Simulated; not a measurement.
# RbLi (SMILES [Li][Rb]): levels of theory compared

Wanted: a comparison of 6 runs (UHF/STO-3G, UPBE0/STO-3G, r2SCAN0/STO-3G, revPBE/STO-3G, RPA@PBE/STO-3G, UMP2/STO-3G) of RbLi. 

Program for the calculation: unnamed code.

## 1. The molecule

RbLi: 2 atoms, total charge 0, spin state singlet. SMILES: `[Li][Rb]`. The Rb2–Li1 distance was set to 4.441 Å, away from the relaxed value.

Bond lengths: Li1–Rb2 4.441 Å.

## 2. The energy at UHF/STO-3G (run 1)

Contents of job.yaml:

```yaml
crystal:
  periodic: [false, false, false]
  atoms:
    - {symbol: Li, position_ang: [-0.000000, 0.000000, -1.089670]}
    - {symbol: Rb, position_ang: [0.000000, -0.000000, 3.351730]}
basis:
  gaussian:
    orbitals: STO-3G
accuracy: high
hamiltonian:
  xc: hf
magnetization:
  spin_polarized: true
```

On the command line:

```bash
$ dft run job.yaml --threads 1 --pin off --max-ram 3480MiB --events-out events.jsonl --progress --plain --runs-dir runs
```

Standard output:

```text
Warning: RAYON_NUM_THREADS=1 ignored (pool sized by the plan → 1); use --threads N
Functional definition: HF
  name "HF"
  exchange = exact_x
  correlation = 0
358 factors; integrals over basis functions are off by at most 4.5e-9 eV
mean field evaluation 1: about -79320.6104 eV, gradient 5.6e0 eV
mean field evaluation 2: about -79320.6248 eV, gradient 5.6e0 eV
mean field evaluation 4: about -79321.0870 eV, gradient 4.3e-1 eV
mean field evaluation 8: about -79321.0922 eV, gradient 2.4e-4 eV
mean field evaluation 16: about -79321.1133 eV, gradient 1.1e-1 eV
mean field evaluation 32: about -79321.1160 eV, gradient 1.9e-2 eV
mean field evaluation 64: about -79321.1656 eV, gradient 3.1e-1 eV
mean field evaluation 96: about -79321.0922 eV, gradient 3.7e-8 eV
mean field -79321.20020364 eV, -2915.0003416433 hartree, gradient 1.6e-8 eV, S^2 0.454116; 3 other end points of the search recorded, 0 dependent functions left out
reference -79321.20020364 eV, -2915.0003416433 hartree; 20, 20 occupied and 7, 7 virtual orbitals, 358 factors
Total energy: -79321.20020364 eV, -2915.0003416433 hartree
```

It took 0.52 s on 1 thread of Arm Neoverse V1, shared host.

## 3. A single-point energy at UPBE0/STO-3G (run 2)

Contents of input.yaml:

```yaml
crystal:
  periodic: [false, false, false]
  atoms:
    - {symbol: Li, position_ang: [-0.000000, 0.000000, -1.089670]}
    - {symbol: Rb, position_ang: [0.000000, -0.000000, 3.351730]}
basis:
  gaussian:
    orbitals: STO-3G
magnetization:
  spin_polarized: true
  initial_magnetization: 0
hamiltonian:
  xc: {name: PBE0}
accuracy: high
```

On the command line:

```bash
$ dft run input.yaml --threads 1 --pin off --max-ram 3480MiB --events-out events.jsonl --progress --plain --runs-dir runs
```

Standard output:

```text
Warning: RAYON_NUM_THREADS=1 ignored (pool sized by the plan → 1); use --threads N
Functional definition: PBE0
  name "PBE0"
  parameter a = 0.25
  parameter kappa = 0.804
  parameter beta = 0.06672455060314922
  exchange = (1 - a)*pbe_x(kappa = kappa, mu = beta*pi^2/3) + a*exact_x
  correlation = pbe_c(beta = beta)
358 factors; integrals over basis functions are off by at most 4.5e-9 eV
mean field evaluation 1: about -79353.3516 eV, gradient 6.2e0 eV
mean field evaluation 2: about -79350.5439 eV, gradient 1.3e1 eV
mean field evaluation 4: about -79354.1586 eV, gradient 9.3e-1 eV
mean field evaluation 8: about -79354.2089 eV, gradient 4.5e-3 eV
mean field evaluation 16: about -79354.2089 eV, gradient 1.8e-6 eV
mean field evaluation 32: about -79354.2092 eV, gradient 3.8e-6 eV
mean field -79354.20919043 eV, -2916.2133995335 hartree, gradient 6.1e-9 eV, S^2 0.032305; 4 other end points of the search recorded, 0 dependent functions left out
reference -79354.20919240 eV, -2916.2133996060 hartree; 20, 20 occupied and 7, 7 virtual orbitals, 358 factors
Total energy: -79354.20919240 eV, -2916.2133996060 hartree
```

It took 13 s on 1 thread of Arm Neoverse V1, shared host; peak memory 0.18 GiB.

Run 3 isn't shown in full; the table further down has it.

## 4. The energy at revPBE/STO-3G (run 4)

Contents of molecule.yaml:

```yaml
crystal:
  periodic: [false, false, false]
  atoms:
    - {symbol: Li, position_ang: [-0.000000, 0.000000, -1.089670]}
    - {symbol: Rb, position_ang: [0.000000, -0.000000, 3.351730]}
basis:
  gaussian:
    orbitals: STO-3G
hamiltonian:
  xc: {name: revPBE}
accuracy: high
```

On the command line:

```bash
$ dft run molecule.yaml --threads 1 --pin off --max-ram 3480MiB --events-out events.jsonl --progress --plain --runs-dir runs
```

Standard output:

```text
Warning: RAYON_NUM_THREADS=1 ignored (pool sized by the plan → 1); use --threads N
Functional definition: revPBE
  name "revPBE"
  parameter kappa = 1.245
[... 1 set-up line as earlier in the session ...]
  exchange = pbe_x(kappa = kappa, mu = beta*pi^2/3)
[... 1 set-up line as earlier in the session ...]
358 factors; integrals over basis functions are off by at most 4.5e-9 eV
mean field evaluation 1: about -79353.1824 eV, gradient 9.5e0 eV
mean field evaluation 2: about -79344.4618 eV, gradient 2.3e1 eV
mean field evaluation 4: about -79354.1804 eV, gradient 2.0e0 eV
mean field evaluation 8: about -79354.2420 eV, gradient 2.9e-1 eV
mean field evaluation 16: about -79354.2434 eV, gradient 5.7e-7 eV
mean field -79354.24335003 eV, -2916.2146548757 hartree, gradient 7.5e-8 eV, S^2 0.000000; 0 other end points of the search recorded, 0 dependent functions left out
reference -79354.24335326 eV, -2916.2146549942 hartree; 20, 20 occupied and 7, 7 virtual orbitals, 358 factors
Total energy: -79354.24335326 eV, -2916.2146549942 hartree
```

It took 1.8 s on 1 thread of Arm Neoverse V1, shared host; peak memory 0.12 GiB.

Run 5 isn't shown in full; the table further down has it.

## 5. A single-point energy at UMP2/STO-3G (run 6)

Contents of run.yaml:

```yaml
crystal:
  periodic: [false, false, false]
  atoms:
    - symbol: Li
      position_ang: [-0.000000, 0.000000, -1.089670]
    - symbol: Rb
      position_ang: [0.000000, -0.000000, 3.351730]
basis:
  gaussian: {orbitals: STO-3G}
magnetization: {spin_polarized: true}
correlation: {method: mp2, frozen_orbitals: {Li: 0, Rb: 14}}
accuracy: high
```

On the command line:

```bash
$ dft run run.yaml --threads 1 --pin off --max-ram 3480MiB --events-out events.jsonl --progress --plain --runs-dir runs
```

Standard output:

```text
Warning: RAYON_NUM_THREADS=1 ignored (pool sized by the plan → 1); use --threads N
[... 4 set-up lines as earlier in the session ...]
358 factors; integrals over basis functions are off by at most 4.5e-9 eV
mean field evaluation 1: about -79320.6104 eV, gradient 5.6e0 eV
mean field evaluation 2: about -79320.6248 eV, gradient 5.6e0 eV
mean field evaluation 4: about -79321.0870 eV, gradient 4.3e-1 eV
mean field evaluation 8: about -79321.0922 eV, gradient 2.4e-4 eV
mean field evaluation 16: about -79321.1133 eV, gradient 1.1e-1 eV
mean field evaluation 32: about -79321.1160 eV, gradient 1.9e-2 eV
mean field -79321.20020364 eV, -2915.0003416433 hartree, gradient 1.6e-8 eV, S^2 0.454116; 6 other end points of the search recorded, 0 dependent functions left out
14 core orbitals not correlated: weight in the atoms' cores, before any rotation towards them, 1.000 or more for the frozen orbitals, at most 0.000 for the correlated occupied ones
reference -79321.20020364 eV, -2915.0003416433 hartree; 6, 6 occupied and 7, 7 virtual orbitals, 358 factors
second order -0.68022630 eV of doubles, -0.00000000 eV of singles
Total energy: -79321.88042995 eV, -2915.0253394989 hartree
```

It took 0.5 s on 1 thread of Arm Neoverse V1, shared host.

## 6. All runs side by side

| run | level | frozen core orbitals | energy (Eh) | wall time |
| --- | --- | --- | --- | --- |
| 1 | UHF/STO-3G | – | -2915.000342 | 0.52 s |
| 2 | UPBE0/STO-3G | – | -2916.213400 | 13 s |
| 3 | r2SCAN0/STO-3G | – | -2916.615445 | 6.6 s |
| 4 | revPBE/STO-3G | – | -2916.214655 | 1.8 s |
| 5 | RPA@PBE/STO-3G | 14 | -2915.067984 | 2.7 s |
| 6 | UMP2/STO-3G | 14 | -2915.025339 | 0.5 s |

## 7. Results

```
                                           quantity           value
                                run 6: total energy  -2915.02534 Eh
run 6: correlation energy (14 core orbitals frozen)       -25.0 mEh
           run 6: ⟨S²⟩ of the reference determinant           0.454
```

In words: Totals of different functionals can't be ranked against each other. In runs 1, 2, 3, 4, 5, 6 the basis is minimal, so the values are rough. In runs 1, 2, 3, 4, 5, 6 relativity is left out where basis or elements ask for it. Spin contamination of the reference: run 1 ⟨S²⟩ = 0.45, run 6 ⟨S²⟩ = 0.45. All runs together took 25 s, the longest 13 s.
